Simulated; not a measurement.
Debugging a scan of the Hubbard U of TiHgO₃, space group Pm-3m (Python API).

Contents of `POSCAR_tihgo3`:
```text
TiHgO3
1.0
   3.92131200    0.00000000    0.00000000
   0.00000000    3.92131200    0.00000000
   0.00000000    0.00000000    3.92131200
Ti Hg O
1 1 3
Direct
   0.50000000    0.50000000    0.50000000
   0.00000000    0.00000000    0.00000000
   0.50000000    0.50000000    0.00000000
   0.50000000    0.00000000    0.50000000
   0.00000000    0.50000000    0.50000000
```

`tihgo3_plus_u.py`
```python
"""How the states of TiHgO3 follow the Hubbard U."""

import dft
from ase.io import read
import numpy as np


def count_gap(report):
    # lowest empty less highest filled band, counting bands; zero where they overlap
    return max(report.get("gap_by_band_count_ev") or 0.0, 0.0)

atoms = read("POSCAR_tihgo3", format="vasp")
structure = dft.Crystal.from_ase(atoms)

calc = structure.calculation()
calc = calc.kpoints(mesh=(4, 4, 4)).functional("r2SCAN", dispersion="d3bjatm")
calc = calc.occupations("fixed").band_table()
rows = []
for u in [2.0, 4.0, 6.0, 8.0]:
    r = calc.hubbard("Ti", "d", u_eff=u).run(threads=1).report
    shell = r["hubbard"]["n_scf"]
    rows.append((u, count_gap(r), sum(shell) / len(shell), r["n_iterations"]))
print("      U_eff eV  gap by band count eV  Ti d occupation (projector)      iterations")
for row in rows:
    print(f"{str(row[0]):>14s}  {row[1]:20.3f}  {row[2]:27.4f}  {row[3]:14d}")
```

Running `python tihgo3_plus_u.py` prints:
```text
DeckWarning: basis.ecutwfc = 500 eV, auto-derived from the records' recommended cutoffs: set by Ti (their level for a meta-GGA)
RunWarning: iter 1: σ=0 fill of 25 bands saw a band overlap (occupied 9.9868 eV > unoccupied 9.2512 eV) — on an unconverged iterate often a transient of an unconverged empty band; one that stands at the close is told there (band_overlap_at_count); if the run fails to converge, the spectrum is likely genuinely metallic at σ=0 — use a smearing of finite width or the tetrahedron method (which not every kind of run takes: see the entry of scf.occupations.method in the input reference), with at least one empty band (raise scf.n_extra_bands, or leave it out; where the count is already the smallest k-point's plane-wave count, raise basis.ecutwfc first)
RunWarning: a fill by count may have filled part of one level: at k-index 0 the highest filled band, 9.938440 eV, and the lowest empty band, 9.938440 eV, stand 1.776e-14 eV apart, within the solve's uncertainty, 3.162e-4 eV. If they are one level, whatever splits it, however little, can move the result. A smearing (`scf.occupations.method` with a `width`) well over the split that the run's distortions make, where the deck can take one, can fill the level evenly. On an open shell (a free atom, a radical) an even fill, a smearing's or one that the run's symmetry operations hold, can lie tenths of an eV above a state that splits the level, and an energy difference taken against it is then off by as much. To look for that state on an open shell, re-run with `crystal.symmetry.detect: false`, without `crystal.symmetry.time_reversal: true` (on a non-collinear deck from a starting moment too), where the deck allows it, and compare the energies; that run can end on one of several states, or fail to converge. If the gap is true, a tighter SCF threshold (`scf.convergence.dr2_threshold`, or `saddle.dr2_threshold`, `phonons.dr2_threshold` by `fd` or `hamiltonian.hubbard.lr.dr2_threshold` where [...]
RunWarning: the bands overlap at the fill by count (25 filled at each k-point of a channel): the highest filled level, 10.742389 eV at k-index 5, stands 0.8039 eV over the lowest empty one, 9.938440 eV at k-index 0, so that a fill of the lowest levels lies lower and no gap is reported. A metal, or a carrier in a host's bands, wants a smearing of finite width or the tetrahedron method (`scf.occupations.method`). A defect's level that its images broaden is meant whole, and this fill is then the right one; a shifted mesh or single k-points narrow the overlap
Traceback (most recent call last):
  File "tihgo3_plus_u.py", line 20, in <module>
    r = calc.hubbard("Ti", "d", u_eff=u).run(threads=1).report
        ~~~~~~~~~~~~~~~~~~~~~~~~~~~~~~~~~~~~^^^^^^^^^^^
  ...
dft.NonConvergedError: did not converge after 100 iterations: dr2 = 1.80e-3 (threshold 1.00e-7), under the density mixer `msr1`, which `scf.mixing.algorithm: auto` chose by the deck's other keys (type `scf.mixing.algorithm: msr1` to keep it); at k-index 0, counted from 0 in this SCF's own list of k-points, the highest band that the last eigensolve's fill by count filled, 9.977198 eV, and the lowest that it left empty, 9.977198 eV, lay 7.905e-8 eV apart, the closest at any k-point: where those lie closer than the levels still move from one iteration to the next, and no symmetry of the run holds them equal, such a fill need not settle, and opposed starting moments at zero total moment, or else a narrow smearing, may settle it (`scf.occupations.method`, Limitations, in the input reference); raise `scf.max_iter`, which need not help a stalled SCF, or adjust the mixing (`scf.mixing`) or, under a smearing, its width (`scf.occupations.width`, in either direction: another width is another result); this SCF holds its density and magnetisation to the symmetry operations that it keeps, and cannot end on a state that breaks one of them: if the state sought breaks one, re-run with [...]
```
(Warnings from the package without file and line, shortened; library frames cut from the traceback.)

Why does it end like this?

The fault: fixed occupations, though the bands overlap at this level of theory. The change:

```diff
--- before
+++ after
@@ -16,3 +16,3 @@
 calc = calc.kpoints(mesh=(4, 4, 4)).functional("r2SCAN", dispersion="d3bjatm")
-calc = calc.occupations("fixed").band_table()
+calc = calc.occupations("fermi_dirac", width=0.05).band_table()
 rows = []
```

With that change:

Output of `python tihgo3_plus_u.py`:
```text
DeckWarning: basis.ecutwfc = 500 eV, auto-derived from the records' recommended cutoffs: set by Ti (their level for a meta-GGA)
      U_eff eV  gap by band count eV  Ti d occupation (projector)      iterations
           2.0                 0.000                       2.1645               9
           4.0                 0.000                       2.0751               9
           6.0                 0.000                       1.9821               9
           8.0                 0.000                       1.8863               9
```
(Warnings from the package without file and line.)

What to keep in mind:
- The run is spin-unpolarised.
- Dispersion corrections can be off by several per cent in the lattices of metals, and by several GPa in the pressure at a fixed cell.
- The mesh is modest for a metal, so energies can be off by several to tens of meV an atom and pressures by half a GPa or more; differences at equal mesh fare better.
- A gap by band count of zero or less means overlapping bands, a metal.
- A Hubbard U without spin forces both spins into the same orbitals, which can open a gap or pick a state that a spin-polarised run wouldn't.
- This cell is a computed structure, which may not be the phase found in nature.
- Levels are Kohn-Sham eigenvalues on this mesh, without spin-orbit coupling.
- Shell occupations and the effect of U depend on the projectors; a run with no .spin step is spin-unpolarised, and each U may end in a state that isn't the lowest.
- The whole script took 28 s on 1 thread of Arm Neoverse N1 (shared host), peak memory 0.55 GiB.

(A comment or docstring line of the script was reworded after the run, the code is as it ran; lines on the test bed's own set-up are left out of the output.)
